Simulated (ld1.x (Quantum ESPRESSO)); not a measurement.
**A PAW potential for Ce, from input to tests**

Task: generate the file, and judge it by its errors in other configurations, its logarithmic derivatives, its ghosts and its cutoff.

Method: ld1.x (Quantum ESPRESSO) 7.5, PBEsol, scalar-relativistic.

### 1 Starting point

The settings as typed:

| Quantity | Value |
| --- | --- |
| element | cerium (Ce, Z = 58) |
| type | PAW |
| frozen core | [Kr] 4d10 |
| valence charge | 12 |
| reference configuration | 4f1 5s2 5p6 5d1 6s2 6p0 |
| partial waves | 5s (bound): rcut 1.95, rcutus 2.20 bohr; 6s (bound): rcut 1.95, rcutus 2.20 bohr; 5p (bound): rcut 2.70, rcutus 3.50 bohr; 6p (bound, empty): rcut 2.70, rcutus 3.50 bohr; 5d (bound): rcut 2.80, rcutus 3.90 bohr; 5d channel at 0.35 Ry: rcut 2.80, rcutus 3.90 bohr; 4f (bound): rcut 0.65, rcutus 0.85 bohr; 4f channel at 0.45 Ry: rcut 0.65, rcutus 0.85 bohr |
| local potential | all-electron potential smoothed inside 1.70 bohr (lloc = -2) |
| core correction | Bessel-smoothed model core inside 0.75 bohr |
| augmentation charge | BESSEL, radius 0.60 bohr |

An earlier all-electron run gives the scale for the radii.

All-electron outer shells of the reference configuration (PBEsol, scalar-relativistic, ld1.x):

| shell | level (eV) | outermost node (bohr) | outermost maximum (bohr) |
| --- | --- | --- | --- |
| 4p | -210.81 | 0.33 | 0.62 |
| 4d | -110.40 | 0.31 | 0.66 |
| 5s | -40.61 | 0.75 | 1.37 |
| 5p | -23.22 | 0.81 | 1.55 |
| 4f | -5.42 | – | 0.71 |
| 6s | -3.77 | 1.82 | 3.72 |
| 5d | -3.07 | 0.92 | 2.18 |
| 6p | -1.33 | 2.15 | 4.84 |

### 2 The generation run

Input file Ce.in:

```
 &input
   title='Ce', zed=58., rel=1, dft='PBESOL', iswitch=3,
   config='[Xe] 4f1 5d1 6s2 6p0',
   nld=4, rlderiv=4.25, eminld=-5.0, emaxld=5.0, deld=0.02
 /
 &inputp
   pseudotype=3, lpaw=.true., tm=.true., lloc=-2, rcloc=1.70,
   nlcc=.true., new_core_ps=.true., rcore=0.75,
   which_augfun='BESSEL', rmatch_augfun=0.60,
   file_pseudopw='Ce.UPF', file_wfcaegen='ae.wfc', file_wfcncgen='nc.wfc', file_beta='beta', file_chi='chi', file_wfcusgen='us.wfc'
 /
8
5S  1  0   2.00   0.00  1.95  2.20  0.0
6S  2  0   2.00   0.00  1.95  2.20  0.0
5P  2  1   6.00   0.00  2.70  3.50  0.0
6P  3  1   0.00   0.00  2.70  3.50  0.0
5D  3  2   1.00   0.00  2.80  3.90  0.0
5D  3  2   0.00   0.35  2.80  3.90  0.0
4F  4  3   1.00   0.00  0.65  0.85  0.0
4F  4  3   0.00   0.45  0.65  0.85  0.0
 &test
   configts(1)='4f1 5s2 5p6 5d1 6s2 6p0'
 /
```

Launch:

```
$ ld1.x < Ce.in > Ce.out
```

Output in Ce.out (without the banner and most projector matrices):

```text
     Program LD1 v.7.5
     --------------------------- All-electron run ----------------------------

     Ce
     scalar relativistic calculation

     atomic number is 58.00
     dft =PBESOL   lsd =0 sic =0 latt =0  beta=0.20 tr2=1.0E-14
     Exchange-correlation= PBESOL
                           (   1   4  10   8   0   0   0)
     mesh =1255 r(mesh) = 100.94310 a.u. xmin = -7.00 dx = 0.01250
     1 Ry =  13.60569312 eV, c = 137.03599908

     n l     nl                  e(Ry)          e(Ha)          e(eV)
     1 0     1S 1( 2.00)     -2958.5321     -1479.2660    -40252.8793
     2 0     2S 1( 2.00)      -473.7268      -236.8634     -6445.3818
     2 1     2P 1( 6.00)      -424.3235      -212.1617     -5773.2149
     3 0     3S 1( 2.00)      -101.9939       -50.9970     -1387.6982
     3 1     3P 1( 6.00)       -86.2843       -43.1422     -1173.9581
     4 0     4S 1( 2.00)       -20.6234       -10.3117      -280.5954
     4 1     4P 1( 6.00)       -15.4944        -7.7472      -210.8116
     3 2     3D 1(10.00)       -63.9573       -31.9787      -870.1839
     5 0     5S 1( 2.00)        -2.9850        -1.4925       -40.6124
     5 1     5P 1( 6.00)        -1.7070        -0.8535       -23.2247
     4 2     4D 1(10.00)        -8.1141        -4.0570      -110.3976
     4 3     4F 1( 1.00)        -0.3986        -0.1993        -5.4230
     5 2     5D 1( 1.00)        -0.2259        -0.1129        -3.0729
     6 0     6S 1( 2.00)        -0.2771        -0.1385        -3.7700
     6 1     6P 1( 0.00)        -0.0981        -0.0490        -1.3343

     final scf error:  4.6E-15 reached in  33 iterations

     Etot =  -17714.199227 Ry,   -8857.099613 Ha, -241013.958599 eV

     Ekin =   18774.876863 Ry,    9387.438431 Ha,  255445.213020 eV
     Encl =  -42917.060085 Ry,  -21458.530043 Ha, -583916.349258 eV
     Eh   =    6839.617506 Ry,    3419.808753 Ha,   93057.736867 eV
     Exc  =    -411.633511 Ry,    -205.816755 Ha,   -5600.559228 eV

     normalization and overlap integrals

     s(1S/1S) =  1.000000  <r> =   0.0246  <r2> =    0.0008  r(max) =   0.0158
     s(2S/2S) =  1.000000  <r> =   0.1052  <r2> =    0.0131  r(max) =   0.0887
     s(2P/2P) =  1.000000  <r> =   0.0924  <r2> =    0.0104  r(max) =   0.0717
     s(3S/3S) =  1.000000  <r> =   0.2788  <r2> =    0.0888  r(max) =   0.2534
     s(3P/3P) =  1.000000  <r> =   0.2768  <r2> =    0.0888  r(max) =   0.2502
     s(4S/4S) =  1.000000  <r> =   0.6375  <r2> =    0.4584  r(max) =   0.5928
     s(4P/4P) =  1.000000  <r> =   0.6750  <r2> =    0.5180  r(max) =   0.6154
     s(3D/3D) =  1.000000  <r> =   0.2537  <r2> =    0.0758  r(max) =   0.2049
     s(5S/5S) =  1.000000  <r> =   1.5165  <r2> =    2.5839  r(max) =   1.3697
     s(5P/5P) =  1.000000  <r> =   1.7596  <r2> =    3.5105  r(max) =   1.5520
     s(4D/4D) =  1.000000  <r> =   0.7445  <r2> =    0.6428  r(max) =   0.6551
     s(4F/4F) =  1.000000  <r> =   1.1046  <r2> =    1.6254  r(max) =   0.7061
     s(5D/5D) =  1.000000  <r> =   2.9501  <r2> =   10.5232  r(max) =   2.1751
     s(6S/6S) =  1.000000  <r> =   4.3238  <r2> =   21.1457  r(max) =   3.7231
     s(6P/6P) =  1.000000  <r> =   5.8520  <r2> =   39.2808  r(max) =   4.8407

     ------------------------ End of All-electron run ------------------------

     --------------------- Generating PAW atomic setup --------------------

      Generating local potential from pseudized AE potential:
      Matching radius rcloc =   1.7000
      Enforcing V''(0)=0 (lloc=-2)

      Local pseudo, rcloc= 1.715 Estimated cut-off energy=    10.63 Ry

      Computing core charge for nlcc:

       r > 0.75 : true rho core
      Core charge pseudized with two Bessel functions
      Integrated core pseudo-charge :  25.17
      Wfc-us  5S rcutus= 2.202  Estimated cut-off energy=    11.11 Ry
      Wfc-us  6S rcutus= 2.202  Estimated cut-off energy=    21.61 Ry
      Wfc-us  5P rcutus= 3.542  Estimated cut-off energy=     7.12 Ry
      Wfc-us  6P rcutus= 3.542  Estimated cut-off energy=    13.35 Ry
      Wfc-us  5D rcutus= 3.914  Estimated cut-off energy=     7.63 Ry
      Wfc-us  5D rcutus= 3.914  Estimated cut-off energy=    13.55 Ry
      Wfc-us  4F rcutus= 0.852  Estimated cut-off energy=   211.84 Ry
      Wfc-us  4F rcutus= 0.852  Estimated cut-off energy=   214.28 Ry

     Required augmentation: BESSEL   radius:    0.600000
     Suggested rho cutoff for augmentation: 429.11 Ry

     Estimated PAW energy = -474.839012 Ryd

     The PAW screened D coefficients
     7.15591     2.51705     0.00000     0.00000     0.00000     0.00000
     0.00000     0.00000
     2.51705     0.89001     0.00000     0.00000     0.00000     0.00000
     0.00000     0.00000
     0.00000     0.00000    -0.84055     1.04208     0.00000     0.00000
     0.00000     0.00000
     0.00000     0.00000     1.04208     1.42372     0.00000     0.00000
     0.00000     0.00000
     0.00000     0.00000     0.00000     0.00000    -0.07164     0.18695
     0.00000     0.00000
     0.00000     0.00000     0.00000     0.00000     0.18695     0.14477
     0.00000     0.00000
     0.00000     0.00000     0.00000     0.00000     0.00000     0.00000
   -11.58211    -8.78083
     0.00000     0.00000     0.00000     0.00000     0.00000     0.00000
    -8.78083    -6.67811

     The PAW descreened D coefficients (US)
    -3.53200    -1.50206     0.00000     0.00000     0.00000     0.00000
     0.00000     0.00000
    -1.50206    -0.65622     0.00000     0.00000     0.00000     0.00000
     0.00000     0.00000
     0.00000     0.00000     9.80246    -3.39871     0.00000     0.00000
     0.00000     0.00000
     0.00000     0.00000    -3.39871    -7.22389     0.00000     0.00000
     0.00000     0.00000
     0.00000     0.00000     0.00000     0.00000     5.16250     0.17367
     0.00000     0.00000
     0.00000     0.00000     0.00000     0.00000     0.17367    -4.36277
     0.00000     0.00000
     0.00000     0.00000     0.00000     0.00000     0.00000     0.00000
    -7.71707    -5.91251
     0.00000     0.00000     0.00000     0.00000     0.00000     0.00000
    -5.91251    -4.46796

     ------------------- End of pseudopotential generation -------------------

     [... the all-electron block is printed once more ...]


     Computing logarithmic derivative in   4.24536
     Computing logarithmic derivative in   4.24536
     Computing the partial wave expansion
     R is outside the sphere for l=    0 j= 0.00
     R is outside the sphere for l=    0 j= 0.00
     R is outside the sphere for l=    1 j= 0.00
     R is outside the sphere for l=    1 j= 0.00
     R is outside the sphere for l=    2 j= 0.00
     R is outside the sphere for l=    2 j= 0.00
     R is outside the sphere for l=    3 j= 0.00
     R is outside the sphere for l=    3 j= 0.00

     ---------------------- Testing the pseudopotential ----------------------

     Ce
     scalar relativistic calculation

     atomic number is 58.00   valence charge is 12.00
     dft = SLA  PW   PSX  PSC   lsd =0 sic =0 latt =0  beta=0.20 tr2=1.0E-14
     mesh =1255 r(mesh) = 100.94310 xmin = -7.00 dx = 0.01250

     n l     nl             e AE (Ry)        e PS (Ry)    De AE-PS (Ry)
     4 3     4F   1( 1.00)       -0.39859       -0.39858       -0.00000
     1 0     5S   1( 2.00)       -2.98496       -2.98495       -0.00001
     2 1     5P   1( 6.00)       -1.70699       -1.70698       -0.00001
     3 2     5D   1( 1.00)       -0.22586       -0.22585       -0.00000
     2 0     6S   1( 2.00)       -0.27709       -0.27709       -0.00001
     3 1     6P   1( 0.00)       -0.09807       -0.09807       -0.00000

     eps = 4.4E-15  iter = 21

     Etot =  -17714.199227 Ry,   -8857.099613 Ha, -241013.958599 eV
     Etotps =  -474.839000 Ry,    -237.419500 Ha,   -6460.513711 eV

     Ekin =     139.089554 Ry,      69.544777 Ha,    1892.409791 eV
     Encl =    -265.289564 Ry,    -132.644782 Ha,   -3609.448394 eV
     Ehrt =      62.994494 Ry,      31.497247 Ha,     857.083756 eV
     Ecxc =    -411.633484 Ry,    -205.816742 Ha,   -5600.558864 eV
     (Ecc =     -78.096204 Ry,     -39.048102 Ha,   -1062.552991 eV)

     ---------------------- End of pseudopotential test ----------------------
```

Wall time 1.4 s (1 thread of Neoverse-V2, shared host). This counts the later configuration tests of the new file too.

All-electron and pseudo partial waves u(r) = r·R(r), from the program's wave files:

```
r (bohr)    6p AE    6p PS    6s AE    6s PS
   0.195   0.0785   0.0368  -0.1103  -0.1613
   0.390  -0.0671   0.1398   0.1047  -0.2980
   0.585  -0.1081   0.2881   0.1333  -0.3910
   0.780  -0.0060   0.4520  -0.0475  -0.4302
   0.975   0.1084   0.5990  -0.2040  -0.4156
   1.170   0.1788   0.7006  -0.2617  -0.3556
   1.365   0.1987   0.7381  -0.2322  -0.2634
   1.560   0.1785   0.7051  -0.1474  -0.1528
   1.755   0.1320   0.6087  -0.0366  -0.0355
   1.950   0.0707   0.4657   0.0795   0.0802
   2.145   0.0034   0.2994   0.1885   0.1885
   2.340  -0.0644   0.1328   0.2839   0.2839
   2.535  -0.1290  -0.0154   0.3633   0.3633
   2.730  -0.1887  -0.1348   0.4265   0.4265
   2.925  -0.2423  -0.2231   0.4748   0.4748
   3.120  -0.2897  -0.2856   0.5097   0.5097
   3.315  -0.3307  -0.3305   0.5329   0.5329
   3.510  -0.3657  -0.3657   0.5461   0.5461
   3.705  -0.3947  -0.3947   0.5509   0.5509
   3.900  -0.4181  -0.4181   0.5486   0.5486
   4.095  -0.4363  -0.4363   0.5403   0.5403
   4.290  -0.4497  -0.4497   0.5274   0.5274
   4.485  -0.4588  -0.4588   0.5107   0.5107
   4.680  -0.4638  -0.4638   0.4911   0.4911
   4.875  -0.4653  -0.4653   0.4694   0.4694
   5.070  -0.4636  -0.4636   0.4462   0.4462
```

### 3 Configuration tests

Input file Ce.test.in:

```
 &input
   title='Ce', zed=58., rel=1, dft='PBESOL', iswitch=2,
   config='[Xe] 4f1 5d1 6s2 6p0'
 /
 &test
   file_pseudo='Ce.UPF', nconf=8,
   configts(1)='4f1 5s2 5p6 5d1 6s2 6p0',
   configts(2)='4f1 5s2 5p6 5d1 6s1 6p0',
   configts(3)='4f1 5s2 5p6 5d1 6s0 6p0',
   configts(4)='4f1 5s2 5p6 5d0 6s0 6p0',
   configts(5)='4f0 5s2 5p6 5d2 6s2 6p0',
   configts(6)='4f1 5s2 5p6 5d1 6s0 6p1',
   configts(7)='4f1 5s2 5p6 5d2 6s1 6p0',
   configts(8)='4f2 5s2 5p6 5d0 6s1 6p0'
 /
```

Launch:

```
$ ld1.x < Ce.test.in > Ce.test.out
```

Ce.test.out, the pseudopotential blocks:

```text
     ---------------------- Testing the pseudopotential ----------------------

     Ce
     scalar relativistic calculation

     atomic number is 58.00   valence charge is 12.00
     dft =SLA  PW   PSX  PSC   lsd =0 sic =0 latt =0  beta=0.20 tr2=1.0E-14
     mesh =1255 r(mesh) = 100.94310 xmin = -7.00 dx = 0.01250

     n l     nl             e AE (Ry)        e PS (Ry)    De AE-PS (Ry)
     4 3     4F   1( 1.00)       -0.39859       -0.39858       -0.00000
     1 0     5S   1( 2.00)       -2.98496       -2.98495       -0.00001
     2 1     5P   1( 6.00)       -1.70699       -1.70698       -0.00001
     3 2     5D   1( 1.00)       -0.22586       -0.22585       -0.00000
     2 0     6S   1( 2.00)       -0.27709       -0.27709       -0.00001
     3 1     6P   1( 0.00)       -0.09807       -0.09807       -0.00000

     eps = 9.5E-15  iter = 20

     Etot =  -17714.199227 Ry,   -8857.099613 Ha, -241013.958600 eV
     Etotps =  -474.839000 Ry,    -237.419500 Ha,   -6460.513710 eV

     Ekin =     139.089554 Ry,      69.544777 Ha,    1892.409788 eV
     Encl =    -265.289563 Ry,    -132.644782 Ha,   -3609.448389 eV
     Ehrt =      62.994494 Ry,      31.497247 Ha,     857.083755 eV
     Ecxc =    -411.633484 Ry,    -205.816742 Ha,   -5600.558864 eV
     (Ecc =     -78.096204 Ry,     -39.048102 Ha,   -1062.552991 eV)

     ---------------------- End of pseudopotential test ----------------------
```

7 tests gave no usable energy difference (4f1 5s2 5p6 5d1 6s1 6p0; 4f1 5s2 5p6 5d1 6s0 6p0; 4f1 5s2 5p6 5d0 6s0 6p0; 4f0 5s2 5p6 5d2 6s2 6p0; others); the test run stopped with "negative rho".

### 4 Does it scatter like the atom?

Taken from the files of the generation run. The phase is arctan(r·u′/u) with u = r·R, unwrapped, with energies in Ry. A pole is an energy at which the radial function vanishes at the test radius. The pseudo phase is shifted by a multiple of π to meet the all-electron one at the reference energy. Levels narrower than the energy grid can be missing from the poles. Left out: p, d, where the overlap operator is not positive , so their phases aren't trusted. The last column is the largest difference on the grid between −1 and +1 Ry.

```tsv
channel	radius (bohr)	reference (Ry)	poles AE	poles PS	window around the reference with phases within 0.05 rad (Ry)	largest difference near zero (rad)
s	4.25	-0.28	-2.99, 0.47, 3.94	-2.99, 0.46, 3.36	below 1.6	0.003
f	4.25	-0.40	-0.38, 1.56, 4.27	-0.38, 1.56, 4.27	the whole range	0.000
```

Phases (rad) along the scan:

```
E (Ry)    s AE     s PS    f AE    f PS
 -5.00   1.460    1.460   1.468   1.468
 -4.48   1.452    1.452   1.463   1.463
 -3.96   1.444    1.444   1.456   1.456
 -3.44   1.432    1.432   1.448   1.448
 -2.92  -1.713   -1.713   1.439   1.439
 -2.40  -1.741   -1.741   1.427   1.427
 -1.88  -1.772   -1.772   1.410   1.410
 -1.36  -1.829   -1.829   1.387   1.387
 -0.84  -1.981   -1.981   1.348   1.348
 -0.32  -3.372   -3.372  -1.817  -1.817
  0.20  -4.607   -4.608  -2.035  -2.035
  0.72  -4.779   -4.780  -3.549  -3.549
  1.24  -4.914   -4.921  -4.584  -4.584
  1.76  -5.329   -5.434  -4.770  -4.770
  2.28  -7.349   -7.476  -4.966  -4.966
  2.80  -7.698   -7.748  -6.726  -6.724
  3.32  -7.794   -7.847  -7.676  -7.676
  3.84  -7.846   -7.972  -7.801  -7.800
  4.36  -7.887  -10.671  -7.864  -7.863
  4.88  -7.933  -10.946  -7.921  -7.920
```

### 5 Plane-wave convergence, by spherical Bessel functions

A separate test, outside the generator: the pseudo-atom's Hamiltonian at the reference potential is diagonalised in spherical Bessel functions j_l(qr) that vanish at 20 bohr, with q² up to the cutoff.

No cutoffs are read. The overlap operator is not positive in p, d (lowest eigenvalue -1.757), so the test is not defined there. The ghost test is not conclusive.

### 6 Outcome

| quantity | value |
| --- | --- |
| cutoffs | not determined |
| bound ghosts | not determined |
| configuration tests | no usable energy difference |
| largest phase difference near zero energy, channels read | 0.003 rad |
| lowest eigenvalue of the overlap (Bessel basis) | -1.757 (d) |

The overlap operator is not positive definite in p, d, so a plane-wave run would break down once the basis is large enough. The test run broke off, so later configurations gave nothing; no test gave an energy difference. No cutoffs are read. Ghosts could not be judged. Near zero energy the phases of the channels with partial waves that could be evaluated agree within 0.003 rad.
